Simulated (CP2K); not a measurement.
**CH3O2Sb (SMILES [OH][Sb]1[CH2][O]1): PM3**

Aim: the vertical singlet–triplet gap of CH3O2Sb at PM3, from 2 runs. Input form: an ASE script.

The results are computed with CP2K 2026.2.

2 further runs of the same task are left out: 2 set aside as unsound or not needed.

### Step 1. The structure to begin with

CH3O2Sb has 7 atoms, charge 0, and is taken as a singlet. SMILES: `[OH][Sb]1[CH2][O]1`. Geometry: a GFN2-xTB relaxation, a rough one for these elements and not checked as a minimum. This is one conformer, not always the lowest.

Bond lengths: O1–Sb2 1.974 Å, Sb2–C3 2.131 Å, Sb2–O4 2.000 Å, C3–O4 1.383 Å, O1–H5 0.958 Å, C3–H6 1.084 Å, C3–H7 1.083 Å. Some angles: O1–Sb2–C3 93.6°, O1–Sb2–O4 93.6°, C3–Sb2–O4 39.0°, Sb2–C3–O4 65.4°, Sb2–O4–C3 75.6°, Sb2–O1–H5 110.1°, Sb2–C3–H6 117.4°, Sb2–C3–H7 119.9°, O4–C3–H6 115.2°, O4–C3–H7 114.7°.

### Step 2. Energy and forces at PM3

calc.py

```python
import numpy as np
from ase import Atoms
from ase.calculators.cp2k import CP2K

atoms = Atoms(['O', 'Sb', 'C', 'O', 'H', 'H', 'H'],
              positions=[(-1.404190, 0.957600, -1.029620),
                         (-0.382440, -0.721370, -1.215630),
                         (0.933070, -0.257330, 0.394940),
                         (-0.194010, -0.971980, 0.759580),
                         (-1.776950, 1.019870, -0.149480),
                         (0.958620, 0.770280, 0.737640),
                         (1.865890, -0.797070, 0.502560)])
atoms.set_cell([11.6, 10.0, 10.0])
atoms.center()
cp2k_input = """
&FORCE_EVAL
  METHOD QS
  &DFT
    &QS
      METHOD PM3
      EPS_DEFAULT 1.0E-10
      &SE
        &COULOMB
          CUTOFF [angstrom] 50
          RC_RANGE [angstrom] 0
        &END COULOMB
        &EXCHANGE
          CUTOFF [angstrom] 50
          RC_RANGE [angstrom] 0
        &END EXCHANGE
      &END SE
    &END QS
    &POISSON
      PERIODIC NONE
      POISSON_SOLVER ANALYTIC
    &END POISSON
    &SCF
      SCF_GUESS ATOMIC
      EPS_SCF 1.0E-06
      MAX_SCF 80
      ADDED_MOS 2
      &DIAGONALIZATION
        ALGORITHM STANDARD
      &END DIAGONALIZATION
      &MIXING
        METHOD DIRECT_P_MIXING
        ALPHA 0.4
      &END MIXING
    &END SCF
    &PRINT
      &MOMENTS
        PERIODIC F
        REFERENCE COM
        MAX_MOMENT 1
      &END MOMENTS
      &MO ON
        ENERGIES T
        OCCUPATION_NUMBERS T
        NDIGITS 6
        &EACH
          QS_SCF 0
        &END EACH
        ADD_LAST NUMERIC
      &END MO
      &HIRSHFELD OFF
      &END HIRSHFELD
    &END PRINT
  &END DFT
  &SUBSYS
  &END SUBSYS
&END FORCE_EVAL
"""
calc = CP2K(command="cp2k.psmp -s", label="qs", inp=cp2k_input, basis_set=None, basis_set_file=None, potential_file=None, pseudo_potential=None, xc=None, cutoff=None, max_scf=None, charge=None, uks=False,
            force_eval_method=None, print_level="LOW", poisson_solver=None, stress_tensor=False)
atoms.calc = calc
e = atoms.get_potential_energy()
f = atoms.get_forces()
print(f"energy = {e:.6f} eV")
print("forces (eV/angstrom):")
for s, v in zip(atoms.get_chemical_symbols(), f):
    print(f"{s:2s} {v[0]:10.5f} {v[1]:10.5f} {v[2]:10.5f}")
```

Command:

```bash
$ OMP_NUM_THREADS=1 python calc.py
```

Standard output:

```text
energy = -902.331152 eV
forces (eV/angstrom):
O    -0.71237    0.61301    0.92211
Sb   -0.14792   -0.74054   -2.12166
C    -0.70444   -0.61003    0.80334
O     1.21261    0.44689    1.06928
H     0.14138    0.18772   -0.81490
H     0.01420    0.21978    0.14011
H     0.19655   -0.11684    0.00173
```

qs.out, cut to the lines that bear on the results:

```text
CP2K| version string:                                       CP2K version 2026.2
[...]
 GLOBAL| Method name                                                        CP2K
[...]
 GLOBAL| Run type                                                   ENERGY_FORCE
[...]
 *** WARNING in qs_kind_types.F:2264 :: Information provided in the input ***
 *** file regarding BASIS for KIND <O> will be ignored!                   ***
 *** WARNING in qs_kind_types.F:2264 :: Information provided in the input ***
 *** file regarding BASIS for KIND <Sb> will be ignored!                  ***
 *** WARNING in qs_kind_types.F:2264 :: Information provided in the input ***
 *** file regarding BASIS for KIND <C> will be ignored!                   ***
 *** WARNING in qs_kind_types.F:2264 :: Information provided in the input ***
 *** file regarding BASIS for KIND <H> will be ignored!                   ***
[...]
  *** SCF run converged in    19 steps ***
[...]
 SE_DIPOLE| Moment [Debye]         -1.53983835       1.19853935       1.21126531
 SE_DIPOLE| Derivative [a.u.]       0.00000000       0.00000000       0.00000000
 ENERGY| Total FORCE_EVAL ( QS ) energy [hartree]            -33.160061110164079
[...]
```

Run time: 1.9 s. Hardware: 1 thread of Intel Xeon Platinum 8259CL at 2.50GHz (Skylake/Cascade Lake), shared host; peak memory 0.19 GiB.

### Step 3. The triplet at the same level

job.py

```python
import numpy as np
from ase import Atoms
from ase.calculators.cp2k import CP2K

atoms = Atoms(['O', 'Sb', 'C', 'O', 'H', 'H', 'H'],
              positions=[(-1.404190, 0.957600, -1.029620),
                         (-0.382440, -0.721370, -1.215630),
                         (0.933070, -0.257330, 0.394940),
                         (-0.194010, -0.971980, 0.759580),
                         (-1.776950, 1.019870, -0.149480),
                         (0.958620, 0.770280, 0.737640),
                         (1.865890, -0.797070, 0.502560)])
atoms.set_cell([11.6, 10.0, 10.0])
atoms.center()
template = """
&FORCE_EVAL
    METHOD QUICKSTEP
    &DFT
        MULTIPLICITY 3
        UNRESTRICTED_KOHN_SHAM T
        # Quickstep
        &QS
            METHOD PM3
            EPS_DEFAULT 1.0E-10
            &SE
                &COULOMB
                    CUTOFF [angstrom] 50
                    RC_RANGE [angstrom] 0
                &END COULOMB
                &EXCHANGE
                    CUTOFF [angstrom] 50
                    RC_RANGE [angstrom] 0
                &END EXCHANGE
            &END SE
        &END QS
        &POISSON
            PERIODIC NONE
            POISSON_SOLVER ANALYTIC
        &END POISSON
        &SCF
            SCF_GUESS ATOMIC
            EPS_SCF 1.0E-06
            MAX_SCF 100
            &DIAGONALIZATION
                ALGORITHM STANDARD
            &END DIAGONALIZATION
            &MIXING
                METHOD DIRECT_P_MIXING
                ALPHA 0.4
            &END MIXING
        &END SCF
        # extra output
        &PRINT
            &MOMENTS
                PERIODIC F
                REFERENCE COM
                MAX_MOMENT 1
            &END MOMENTS
            &MO ON
                ENERGIES T
                OCCUPATION_NUMBERS T
                NDIGITS 6
                &EACH
                    QS_SCF 0
                &END EACH
                ADD_LAST NUMERIC
            &END MO
            &HIRSHFELD OFF
            &END HIRSHFELD
        &END PRINT
    &END DFT
    &SUBSYS
    &END SUBSYS
&END FORCE_EVAL
"""
calc = CP2K(command="cp2k.psmp -s", label="gas", inp=template, basis_set=None, basis_set_file=None, potential_file=None, pseudo_potential=None, xc=None, cutoff=None, max_scf=None, charge=None, uks=False,
            force_eval_method=None, print_level="LOW", poisson_solver=None, stress_tensor=False)
atoms.calc = calc
print("E / eV:", round(atoms.get_potential_energy(), 6))
forces = atoms.get_forces()
print(np.array2string(forces, precision=5, suppress_small=True))
print("largest force / (eV/A): %.4f" % np.linalg.norm(forces, axis=1).max())
```

Command:

```bash
$ OMP_NUM_THREADS=1 python job.py
```

Standard output:

```text
E / eV: -900.899046
[[-0.60572 -0.0009   0.85343]
 [-2.39402 -1.05011 -4.06788]
 [ 0.64734 -0.53989  4.34617]
 [ 1.83224  1.0854  -0.07233]
 [ 0.24303  0.29695 -0.7554 ]
 [ 0.03945  0.28849 -0.10117]
 [ 0.23769 -0.07994 -0.20283]]
largest force / (eV/A): 4.8355
```

gas.out, cut to the lines that bear on the results:

```text
CP2K| version string:                                       CP2K version 2026.2
[...]
 GLOBAL| Method name                                                        CP2K
[...]
 GLOBAL| Run type                                                   ENERGY_FORCE
[...]
 *** WARNING in qs_kind_types.F:2264 :: Information provided in the input ***
 *** file regarding BASIS for KIND <O> will be ignored!                   ***
 *** WARNING in qs_kind_types.F:2264 :: Information provided in the input ***
 *** file regarding BASIS for KIND <Sb> will be ignored!                  ***
 *** WARNING in qs_kind_types.F:2264 :: Information provided in the input ***
 *** file regarding BASIS for KIND <C> will be ignored!                   ***
 *** WARNING in qs_kind_types.F:2264 :: Information provided in the input ***
 *** file regarding BASIS for KIND <H> will be ignored!                   ***
[...]
  *** SCF run converged in    27 steps ***
[...]
 SE_DIPOLE| Moment [Debye]         -0.87428574       1.25382232       1.38638618
 SE_DIPOLE| Derivative [a.u.]       0.00000000       0.00000000       0.00000000
 ENERGY| Total FORCE_EVAL ( QS ) energy [hartree]            -33.107432202971978
[...]
```

Wall time 2 s (1 thread of Intel Xeon Platinum 8259CL at 2.50GHz (Skylake/Cascade Lake), shared host); peak memory 0.19 GiB.

### Step 4. Results

Level: PM3.

| quantity | value |
| --- | --- |
| singlet: total energy | -33.16006 Eh |
| singlet: dipole moment | 2.30 D |
| singlet: HOMO energy | -9.38 eV |
| singlet: LUMO energy | -0.92 eV |
| singlet: HOMO–LUMO gap | 8.47 eV |
| singlet: heat of formation | -49.9 kcal/mol |
| triplet: total energy | -33.10743 Eh |
| triplet: dipole moment | 2.06 D |
| triplet: HOMO energy (highest over α and β) | -7.75 eV |
| triplet: heat of formation | -16.9 kcal/mol |
| vertical energy of the triplet above the singlet | 1.432 eV |

What this shows: At this shape the triplet lies 1.43 eV (33 kcal/mol) above the singlet.
